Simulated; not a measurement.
# CuNi5: a trial structure relaxed, part 2 of 3

Aim: relax a trial structure of CuNi5 and see where it ends.

DFT PBE, scalar-relativistic, plane waves, PAW.

**4. Relaxation on the finer mesh**

The end of the coarse run is made exact in the group found at a tolerance of 0.06 Å and reduced to its primitive cell.

Input file input.yaml:

```yaml
crystal:
  lattice:
    - [2.5057769117, 0.0, 0.0]
    - [0.0, 2.5057769117, 0.0]
    - [0.0, 0.0, 10.5691266117]
  atoms:
    - { symbol: Cu, position: [0.5, 0.5, 0.5] }
    - { symbol: Ni, position: [0.0, 0.0, 0.6722200563], spin: 0.74 }
    - { symbol: Ni, position: [0.5, 0.5, 0.8348916266], spin: 0.74 }
    - { symbol: Ni, position: [0.0, 0.0, 0.0], spin: 0.74 }
    - { symbol: Ni, position: [0.5, 0.5, 0.1651083734], spin: 0.74 }
    - { symbol: Ni, position: [0.0, 0.0, 0.3277799437], spin: 0.74 }
basis:
  ecutwfc: 420
kpoints:
  mp_grid: { grid: [14, 14, 4] }
hamiltonian:
  xc: pbe
scf:
  occupations: { method: gaussian, width: 0.1 }
output:
  forces: true
  stress: true
  eigenvalues: true
  populations: true
  write_density: true
  write_potential: true
  elf: true
  volumetric_format: npy
magnetization:
  spin_polarized: true
relax:
  adjacent_minimum: "off"
  f_tol: 0.01
  max_steps: 80
  cell: { stress_tol: 0.05 }
```

Started as:

```bash
$ dft run input.yaml --threads 1 --pin off --max-ram 2560MiB --backend cpu --events-out ev --progress --plain --runs-dir out
```

Output:

```text
Warning: RAYON_NUM_THREADS=1 ignored (pool sized by the plan → 1); use --threads N
Engine: dft, x86_64-unknown-linux-gnu
Pseudopotentials: kind: paw
Pseudopotential: Cu, paw, valence charge 19, recommended cutoff 420 eV (normal), Cu.paw
Pseudopotential: Ni, paw, valence charge 18, recommended cutoff 420 eV (normal), Ni.paw
Functional definition: PBE
  parameter kappa = 0.804
  parameter beta = 0.06672455060314922
  exchange = pbe_x(kappa = kappa, mu = beta*pi^2/3)
  correlation = pbe_c(beta = beta)
Crystal: 6 atoms, lattice volume = 66.363 Å³
Basis set: ecut = 420 eV, 1291 PW (Γ), exchange–correlation on 36×36×144 points (8 copies of the dense FFT grid, shifted against one another)
Bands: 68, of which v1, the nominal top of the filled ones, is band 55 counted from 1 (54 counted from 0)
Symmetry: 16 space group operations
Space group: P4/mmm (ITA 123), of the structure as read, at distance tolerance 4.0e-5 Å
Magnetic group: BNS 123.339 (UNI 999), of the structure as read, at distance tolerance 4.0e-5 Å
k-points: 108 of 784
Non-local potential: Cu, projectors of the file, l = 0: 3, l = 1: 2, l = 2: 3, l = 3: 1
Non-local potential: Ni, projectors of the file, l = 0: 3, l = 1: 2, l = 2: 3, l = 3: 1
PAW form: soft (Blöchl's): semilocal exchange-correlation on the pseudo side does not see the compensation charge
PAW one-centre angular grid: Cu, 590 points (default); XC on 64 Gauss nodes
PAW one-centre angular grid: Ni, 590 points (default); XC on 64 Gauss nodes
Initial density: superposition of atomic densities (chi_scale 0.1, normalization cell)
Starting moments: Σ|m| = 3.7 μB on 5 of 6 sites
Initial wavefunctions: pseudopotential atomic-orbital guess
Functional: x = pbe(κ = 0.804, μ = 0.2195149727645171), c = pbe(β = 0.06672455060314922)
SCF iter   1: F=—  HF=-35819.636026 eV  |F-HF|=—  |Δ(HF+E_count)|=         —  Δρ=2.34e-1 (↑1.78e-1 ↓2.34e-1)  dr2=1.55e2  dr2_m=4.95e-1  M=3.389 μB ∫|m|=3.593 μB  β_m=0.30  ethr=3.10e-3  ⟨swp⟩=4.7  Hψ=43852  notcnv=0  defer=362
Mixer restart at iter 1: flushing history
preconditioner: auto → Kerker (q_TF=auto, 2.964 Å⁻¹)  [metal: Δε(μ)=0.000 eV  Ē_g=8.532 eV  σ=0.100 eV  W_gap=0.00  n_scr=28 (ndim 8)  ℏωp=35.6 eV  f_vac=0.000  D(μ)=14.75/eV (n_scr^D=288)]
spin=Collinear: Kerker preconditioning applied to the charge; magnetization (m = ρ↑ − ρ↓) channel mixes plain (no charge-response kernel on spin).
SCF iter   2: F=—  HF=-35826.370546 eV  |F-HF|=—  |Δ(HF+E_count)|=    6.73e0  Δρ=1.11e-1 (↑8.85e-2 ↓1.11e-1)  dr2=1.30e1  dr2_m=2.21e-1  M=3.560 μB ∫|m|=3.853 μB  β_m=0.25  ethr=3.10e-3  ⟨swp⟩=3.1  Hψ=38984  notcnv=0  defer=1058
SCF iter   3: F=—  HF=-35821.593297 eV  |F-HF|=—  |Δ(HF+E_count)|=    4.78e0  Δρ=3.56e-2 (↑2.80e-2 ↓3.56e-2)  dr2=9.64e-1  dr2_m=9.99e-2  M=3.493 μB ∫|m|=3.810 μB  β_m=0.40  ethr=3.10e-3  ⟨swp⟩=3.0  Hψ=32050  notcnv=0  defer=1142
SCF iter   4: F=—  HF=-35822.622614 eV  |F-HF|=—  |Δ(HF+E_count)|=    1.03e0  Δρ=4.45e-2 (↑3.27e-2 ↓4.45e-2)  dr2=7.94e0  dr2_m=2.86e-2  M=3.320 μB ∫|m|=3.706 μB  β_m=0.44  ethr=8.85e-4  ⟨swp⟩=3.1  Hψ=31736  notcnv=0  defer=1139  recentre
SCF iter   5: F=—  HF=-35823.485475 eV  |F-HF|=—  |Δ(HF+E_count)|=   8.63e-1  Δρ=2.43e-2 (↑1.34e-2 ↓2.43e-2)  dr2=4.41e-1  dr2_m=2.61e-2  M=3.207 μB ∫|m|=3.651 μB  β_m=0.46  ethr=8.85e-4  ⟨swp⟩=2.8  Hψ=28408  notcnv=0  defer=1143
SCF iter   6: F=—  HF=-35823.558502 eV  |F-HF|=—  |Δ(HF+E_count)|=   7.30e-2  Δρ=9.90e-3 (↑8.24e-3 ↓9.90e-3)  dr2=7.33e-1  dr2_m=5.31e-3  M=3.103 μB ∫|m|=3.575 μB  β_m=0.48  ethr=4.04e-4  ⟨swp⟩=2.0  Hψ=24296  notcnv=0  defer=1158
SCF iter   7: F=—  HF=-35823.688801 eV  |F-HF|=—  |Δ(HF+E_count)|=         —  Δρ=1.26e-2 (↑6.40e-3 ↓1.26e-2)  dr2=3.23e-1  dr2_m=2.56e-2  M=2.935 μB ∫|m|=3.403 μB  β_m=0.48  ethr=4.04e-4  ⟨swp⟩=2.0  Hψ=21413  notcnv=0  defer=1158
SCF iter   8: F=—  HF=-35823.720270 eV  |F-HF|=—  |Δ(HF+E_count)|=   3.15e-2  Δρ=9.90e-3 (↑7.48e-3 ↓9.90e-3)  dr2=2.79e-1  dr2_m=6.79e-3  M=2.906 μB ∫|m|=3.376 μB  β_m=0.48  ethr=2.97e-4  ⟨swp⟩=2.0  Hψ=17663  notcnv=0  defer=1179
SCF iter   9: F=—  HF=-35823.715866 eV  |F-HF|=—  |Δ(HF+E_count)|=   4.40e-3  Δρ=1.20e-2 (↑6.72e-3 ↓1.20e-2)  dr2=3.02e-1  dr2_m=7.13e-3  M=2.874 μB ∫|m|=3.340 μB  β_m=0.38  ethr=2.56e-4  ⟨swp⟩=2.0  Hψ=16406  notcnv=0  defer=1173
SCF iter  10: F=—  HF=-35823.711005 eV  |F-HF|=—  |Δ(HF+E_count)|=   4.86e-3  Δρ=7.91e-3 (↑4.18e-3 ↓7.91e-3)  dr2=1.37e-1  dr2_m=2.34e-3  M=2.857 μB ∫|m|=3.325 μB  β_m=0.69  ethr=2.56e-4  ⟨swp⟩=1.9  Hψ=15595  notcnv=0  defer=1183
SCF iter  11: F=—  HF=-35823.704323 eV  |F-HF|=—  |Δ(HF+E_count)|=   6.68e-3  Δρ=4.35e-3 (↑2.31e-3 ↓4.35e-3)  dr2=3.79e-2  dr2_m=6.69e-4  M=2.864 μB ∫|m|=3.333 μB  β_m=0.61  ethr=1.26e-4  ⟨swp⟩=1.0  Hψ=15118  notcnv=0  defer=1185
SCF iter  12: F=—  HF=-35823.700350 eV  |F-HF|=—  |Δ(HF+E_count)|=   3.97e-3  Δρ=1.43e-3 (↑5.45e-4 ↓1.43e-3)  dr2=1.58e-3  dr2_m=1.89e-4  M=2.871 μB ∫|m|=3.343 μB  β_m=0.63  ethr=3.48e-5  ⟨swp⟩=1.0  Hψ=15688  notcnv=0  defer=1183
SCF iter  13: F=—  HF=-35823.701208 eV  |F-HF|=—  |Δ(HF+E_count)|=   8.57e-4  Δρ=1.04e-3 (↑5.52e-4 ↓1.04e-3)  dr2=9.59e-4  dr2_m=7.69e-5  M=2.882 μB ∫|m|=3.354 μB  β_m=0.66  ethr=1.45e-6  ⟨swp⟩=2.0  Hψ=20953  notcnv=0  defer=1183
SCF iter  14: F=—  HF=-35823.701159 eV  |F-HF|=—  |Δ(HF+E_count)|=   4.81e-5  Δρ=3.20e-4 (↑2.06e-4 ↓3.20e-4)  dr2=1.11e-4  dr2_m=3.14e-6  M=2.884 μB ∫|m|=3.357 μB  β_m=0.59  ethr=8.80e-7  ⟨swp⟩=2.0  Hψ=20198  notcnv=0  defer=1181
SCF iter  15: F=—  HF=-35823.701148 eV  |F-HF|=—  |Δ(HF+E_count)|=   1.10e-5  Δρ=9.62e-5 (↑4.78e-5 ↓9.62e-5)  dr2=9.25e-6  dr2_m=6.86e-7  M=2.884 μB ∫|m|=3.357 μB  β_m=0.79  ethr=1.02e-7  ⟨swp⟩=2.0  Hψ=19899  notcnv=0  defer=1179
SCF iter  16: F=—  HF=-35823.701151 eV  |F-HF|=—  |Δ(HF+E_count)|=   2.45e-6  Δρ=5.69e-5 (↑4.73e-5 ↓5.69e-5)  dr2=5.90e-6  dr2_m=5.60e-8  M=2.884 μB ∫|m|=3.357 μB  β_m=0.75  ethr=8.48e-9  ⟨swp⟩=2.0  Hψ=20469  notcnv=0  defer=1179
SCF iter  17: F=—  HF=-35823.701151 eV  |F-HF|=—  |Δ(HF+E_count)|=   2.57e-7  Δρ=5.76e-5 (↑3.59e-5 ↓5.76e-5)  dr2=6.99e-6  dr2_m=1.24e-7  M=2.884 μB ∫|m|=3.357 μB  β_m=0.57  ethr=5.42e-9  ⟨swp⟩=2.0  Hψ=24429  notcnv=0  defer=1179
SCF iter  18: F=—  HF=-35823.701150 eV  |F-HF|=—  |Δ(HF+E_count)|=   3.12e-7  Δρ=2.87e-5 (↑1.90e-5 ↓2.87e-5)  dr2=1.15e-6  dr2_m=3.70e-8  M=2.884 μB ∫|m|=3.357 μB  β_m=0.64  ethr=5.42e-9  ⟨swp⟩=1.0  Hψ=14688  notcnv=0  defer=1179
SCF iter  19: F=—  HF=-35823.701150 eV  |F-HF|=—  |Δ(HF+E_count)|=   5.39e-8  Δρ=8.08e-6 (↑4.01e-6 ↓8.08e-6)  dr2=3.82e-8  dr2_m=1.64e-8  M=2.884 μB ∫|m|=3.357 μB  β_m=0.82  ethr=1.06e-9  ⟨swp⟩=2.0  Hψ=16972  notcnv=0  defer=1179
SCF iter  20: F=—  HF=-35823.701150 eV  |F-HF|=—  |Δ(HF+E_count)|=   1.85e-8  Δρ=1.43e-5 (↑5.55e-6 ↓1.43e-5)  dr2=3.43e-7  dr2_m=1.53e-8  M=2.884 μB ∫|m|=3.357 μB  β_m=0.82  ethr=3.50e-11  ⟨swp⟩=2.0  Hψ=23978  notcnv=0  defer=1179
SCF iter  21: F=—  HF=-35823.701150 eV  |F-HF|=—  |Δ(HF+E_count)|=   1.59e-8  Δρ=5.58e-6 (↑2.46e-6 ↓5.58e-6)  dr2=6.11e-8  dr2_m=1.75e-9  M=2.884 μB ∫|m|=3.357 μB  β_m=0.61  ethr=3.50e-11  ⟨swp⟩=2.0  Hψ=20656  notcnv=0  defer=1179
SCF iter  22: F=—  HF=-35823.701150 eV  |F-HF|=—  |Δ(HF+E_count)|=   1.45e-9  Δρ=8.86e-6 (↑2.09e-6 ↓8.86e-6)  dr2=1.59e-7  dr2_m=7.09e-9  M=2.884 μB ∫|m|=3.357 μB  β_m=0.46  ethr=3.50e-11  ⟨swp⟩=1.0  Hψ=14688  notcnv=0  defer=1179
SCF iter  23: F=-35823.701150 eV  HF=-35823.701150 eV  |F-HF|=1.09e-8  |Δ(HF+E_count)|=   2.30e-9  Δρ=2.74e-6 (↑7.34e-7 ↓2.74e-6)  dr2=1.14e-8  dr2_m=6.37e-10  M=2.884 μB ∫|m|=3.357 μB  ethr=3.50e-11  ⟨swp⟩=11.1  Hψ=88479  notcnv=0
SCF 1 converged in 23 iterations: F = -35823.701150 eV  dr2 = 1.14e-8
relax step   1: F+E_penalty+E_count = -35823.70115027 eV  Δ(F+E_penalty+E_count) = +0.000e0 eV  max|allowed force component| = 2.318e-2 eV/Å  Δτ_max = 0.0000 Å  P = -0.171 GPa  Ω = 66.363 Å³  (23 SCF iters, dr2 threshold 1.00e-7 eV, accepted)
[... 17 lines left out ...]
relax step   2: F+E_penalty+E_count = -35823.70155596 eV  Δ(F+E_penalty+E_count) = -4.057e-4 eV  max|allowed force component| = 1.447e-2 eV/Å  Δτ_max = 0.0008 Å  P = -0.088 GPa  Ω = 66.329 Å³  energy of the carried Pulay correction = +1.466e-5 eV  (10 SCF iters, dr2 threshold 4.25e-7 eV, accepted)
[... 20 lines left out ...]
relax step   3: F+E_penalty+E_count = -35823.70195128 eV  Δ(F+E_penalty+E_count) = -3.953e-4 eV  max|allowed force component| = 1.601e-2 eV/Å  Δτ_max = 0.0029 Å  P = -0.130 GPa  Ω = 66.331 Å³  energy of the carried Pulay correction = +1.376e-5 eV  (15 SCF iters, dr2 threshold 1.86e-7 eV, accepted)
[... 22 lines left out ...]
relax step   4: F+E_penalty+E_count = -35823.70194075 eV  Δ(F+E_penalty+E_count) = +1.053e-5 eV  max|allowed force component| = 7.140e-3 eV/Å  Δτ_max = 0.0031 Å  P = +0.327 GPa  Ω = 66.176 Å³  energy of the carried Pulay correction = +8.132e-5 eV  (18 SCF iters, dr2 threshold 4.98e-8 eV, rejected (line search))
[... 25 lines left out ...]
relax step   5: F+E_penalty+E_count = -35823.70201724 eV  Δ(F+E_penalty+E_count) = -6.596e-5 eV  max|allowed force component| = 1.857e-3 eV/Å  Δτ_max = 0.0019 Å  P = -0.014 GPa  Ω = 66.294 Å³  energy of the carried Pulay correction = +2.987e-5 eV  (21 SCF iters, accepted)
[... 15 lines left out ...]
relax step   6: F+E_penalty+E_count = -35823.70198406 eV  Δ(F+E_penalty+E_count) = +3.318e-5 eV  max|allowed force component| = 1.864e-3 eV/Å  Δτ_max = 0.0000 Å  P = -0.013 GPa  Ω = 66.294 Å³  stress off target by 1.70e-2 GPa  SCF on the basis re-selected at this cell (its energy is not comparable with the rows above)  (11 SCF iters)
basis re-selected at this cell: Δ(F+E_penalty+E_count) = +3.318e-5 eV, ΔP = +0.001 GPa vs the last step (what re-selecting the basis moved, of the pressure what is left beyond the Pulay correction that the steps carried, after the strain that the cell walked since its last selection, with what the two solves' SCF thresholds leave and, on support functions, any second-order correction that the steps lacked; it is no measure of the basis error at this ecutwfc). This SCF's stress stands 1.70e-2 GPa from its target on what of the cell is left free (relax.cell.stress_tol is 5.00e-2 GPa) and its largest allowed force component is 1.86e-3 eV/Å (relax.f_tol is 1.00e-2 eV/Å): within both
SCF converged after 11 iterations
Magnetization: 2.8619 μB (55.9309 up, 53.0691 down)
Absolute magnetization: 3.3417 μB (∫|ρ↑−ρ↓|, with the PAW one-centre terms)
Spin contamination: 0.0459 ħ² per cell (⟨S²⟩ above its minimum at these occupations)
Per-site moments (μB) at R_I (Å): [(0.008381903661450231, 1.0307320307419918), (0.5154373228677149, 1.0200018287379362), (0.6580536918436473, 1.0200018287379362), (0.6997002501806558, 1.0264685029281622), (0.6580536918436473, 1.0200018287379369), (0.5154373228677146, 1.0200018287379369)]
Free energy (F): -35823.701984 eV
Harris-Foulkes:  -35823.701984 eV  (|F-HF|=0.00e0)
Internal energy: -35823.653672 eV  (E = F + TS)
E sigma→0 (E₀):  -35823.677828 eV
Entropy (-TS):   -0.048312 eV (-8.052 meV/atom)
Fermi energy:    17.819232 eV
--- Per-component energies (eV) ---
  E_band       = -1782.721451
  E_kinetic    = 1710.880430
  E_local      = -21254.687079  (includes V_loc(G=0)·N_el)
  E_nonlocal   = 3568.307164
  E_hartree    = 8966.532857
  E_xc         = -513.448347
  E_vxc        = -662.172642  (∫ρ·V_xc dr)
  E_paw        = -9811.631708  (= ΣΔE_a)
  E_vpaw       = -3078.117699  (= ΣTr[D̂ρ^β])
  E_aug_tail   = 0.002646  (compensation charges beyond the density's cutoff)
  E_ewald      = -18489.609634
  E_smearing   = -0.048312  (= −TS)
  E_closure    = 0.000000  (closes the sum)
  Σ components = -35823.701984   (vs F -35823.701984, Δ=0.00e0)
--- Forces (eV/Å), atoms counted from 1 ---
  atom   1  Cu     0.00000000     0.00000000     0.00000000
  atom   2  Ni     0.00000000     0.00000000     0.00186360
  atom   3  Ni     0.00000000     0.00000000     0.00005995
  atom   4  Ni     0.00000000     0.00000000     0.00000000
  atom   5  Ni     0.00000000     0.00000000    -0.00005995
  atom   6  Ni     0.00000000     0.00000000    -0.00186360
  max |Σ_I F_I| component: 3.98e-29 eV/Å
--- Stress (GPa, compression-positive) ---
       -0.010444       0.000000       0.000000
        0.000000      -0.010444       0.000000
        0.000000       0.000000      -0.017023
  P = ⅓ Tr σ = -0.0126 GPa (-0.126 kbar)
--- Band table (eV; the first three rows and the last of 216) ---
  k-point 0 ↑: bands = ["-94.6431", "-85.8748", "-85.8250", "-85.8201", "-85.4793", "-85.4793", "-52.0151", "-51.9696", "-51.9696", "-46.3131", "-46.2201", "-46.2039", "-46.2039", "-46.1655", "-46.1471", "-46.1471", "-46.1322", "-46.1322", "-45.8310", "-45.8310", "-45.8310", "-45.8310", "-45.8207", "-45.8195", "8.7340", "10.0615", "10.1634", "12.8012", "12.9304", "13.1933", "13.6444", "13.9611", "14.1201", "14.8122", "15.1038", "15.3286", "15.3286", "15.4276", "15.5820", "15.5820", "15.7711", "15.8647", "15.8647", "16.0922", "16.3380", "16.4217", "16.5498", "16.5809", "16.6009", "16.6009", "16.7783", "16.7881", "16.9392", "16.9392", "17.0360", "17.2722", "17.3333", "17.3638", "17.3638", "20.0949", "26.6199", "32.3443", "32.3443", "32.8750", "33.2356", "34.3338", "34.3338", "34.4727"]
[... 3 lines left out ...]
--- Relaxed structure (5 steps of the walk, 4 accepted, 1 SCFs on fresh bases) ---
  F+E_penalty+E_count = -35823.70198406 eV   max|allowed force component| = 1.864e-3 eV/Å   (the final SCF, on the basis selected at the relaxed cell)
  cell:  # Å, volume = 66.2940 Å³
    - [2.498744316950283, -4.0974873997627506e-35, 0.0]
    - [-4.0974873997627506e-35, 2.498744316950283, 0.0]
    - [0.0, 0.0, 10.617700075744693]
  atoms:
    - { symbol: Cu, position: [0.5, 0.5, 0.5] }
    - { symbol: Ni, position: [-3.002327864917025e-37, 1.2509699437154275e-37, 0.6720450213758459] }
    - { symbol: Ni, position: [0.5, 0.5, 0.8349707101298468] }
    - { symbol: Ni, position: [3.0023278649170263e-37, -7.756013651035651e-37, 3.4194000832742885e-21] }
    - { symbol: Ni, position: [0.5, 0.5, 0.16502928987015303] }
    - { symbol: Ni, position: [-3.002327864917025e-37, -1.7513579212015984e-37, 0.32795497862415424] }
--- Löwdin populations: 6 sites ---
  site symbol       q [e]    m [muB]
     0     Cu     18.7708     0.0118
     1     Ni     17.8162     0.5082
     2     Ni     17.7718     0.6478
     3     Ni     17.7727     0.6887
     4     Ni     17.7718     0.6478
     5     Ni     17.8162     0.5082
  spilling = 0.011745 (of n_electrons = 109.000000)
```

It took 6.6 min on 1 thread of Intel Xeon Platinum 8488C (Sapphire Rapids), shared host; peak memory 0.97 GiB.

Relaxation path:

```csv
step,E - E(step 1) (eV/cell),largest force component (eV/Å),pressure (GPa),volume (Å³)
1,0.0000,0.0232,-0.17,66.36
2,-0.0004,0.0145,-0.09,66.33
3,-0.0008,0.0160,-0.13,66.33
4,-0.0008,0.0071,0.33,66.18
5,-0.0009,0.0019,-0.01,66.29
6,-0.0008,0.0019,-0.01,66.29
```

Step 1 is the start. Step 6 repeats the geometry before it on a plane-wave basis chosen anew for that cell, so its energy need not be comparable with the rows above. Step 4 was tried and not accepted.

|  | before | after | change |
| --- | --- | --- | --- |
| a (Å) | 2.506 | 2.499 | -0.3 % |
| b (Å) | 2.506 | 2.499 | -0.3 % |
| c (Å) | 10.569 | 10.618 | +0.5 % |
| volume (Å³/atom) | 11.06 | 11.05 | -0.1 % |
| shortest distance (Å) | 2.469 | 2.473 | +0.2 % |
| space group (0.01 Å) | P4/mmm | P4/mmm | same |

The run keeps the 16 symmetry operations of the start, so it could not have lowered the symmetry.

Site by site:

```csv
atom,moment in the atom's sphere (μB),Löwdin electrons
Cu1,0.01,18.77
Ni2,0.52,17.82
Ni3,0.66,17.77
Ni4,0.70,17.77
Ni5,0.66,17.77
Ni6,0.52,17.82
```

The Löwdin counts miss 1.28 of the 109 electrons, which the atomic orbitals do not span, so they are no charges.

Density in a lattice plane of the grid's cell (edges 2.50 and 10.62 Å, at 0.500 of the third edge), which holds Cu and Ni.

Ten even steps from '0' (0.17 e/Å³) to '9' (58.31 e/Å³):
```
000000
000000
001610
000200
000000
000000
000000
000000
000100
002920
000100
000000
000000
000000
000000
000200
001610
000000
000000
000000
```
Columns run along the first of these edges and rows up along the second, over one cell in 6 and 20 even steps from the bottom left corner. Atoms in the plane (fractional): Cu at (0.50, 0.50), Ni at (0.50, 0.83), Ni at (0.50, 0.17).

ELF in the same plane.

Values, 12 rows by 6 columns:
```
0.33 0.25 0.18 0.20 0.18 0.25
0.25 0.20 0.43 0.69 0.43 0.20
0.32 0.26 0.19 0.19 0.19 0.26
0.23 0.24 0.25 0.25 0.25 0.24
0.31 0.24 0.17 0.17 0.17 0.24
0.21 0.18 0.48 0.90 0.48 0.18
0.31 0.24 0.17 0.17 0.17 0.24
0.23 0.24 0.25 0.25 0.25 0.24
0.32 0.26 0.19 0.19 0.19 0.26
0.25 0.20 0.43 0.69 0.43 0.20
0.33 0.25 0.18 0.20 0.18 0.25
0.23 0.24 0.25 0.24 0.25 0.24
```
Columns run along the first of these edges and rows up along the second, over one cell in 6 and 12 even steps from the bottom left corner. Atoms in the plane (fractional): Cu at (0.50, 0.50), Ni at (0.50, 0.83), Ni at (0.50, 0.17).

Both are smooth fields of the valence electrons: close to the nuclei they are not physical.

Spin density (up less down) in a lattice plane of the grid's cell (edges 2.50 and 10.62 Å, at 0.500 of the third edge), which holds Cu and Ni.

Ten even steps from ' ' (-0.01 e/Å³) to '@' (1.79 e/Å³):
```
            
            
    ::@@::  
    ..--..  
            
            
            
            
            
            
            
            
            
            
            
    ..--..  
    ::@@::  
            
            
            
```
Columns run along the first of these edges and rows up along the second, over one cell in 6 and 20 even steps from the bottom left corner. Atoms in the plane (fractional): Cu at (0.50, 0.50), Ni at (0.50, 0.83), Ni at (0.50, 0.17).

(Part 2 of 3 ends here.)
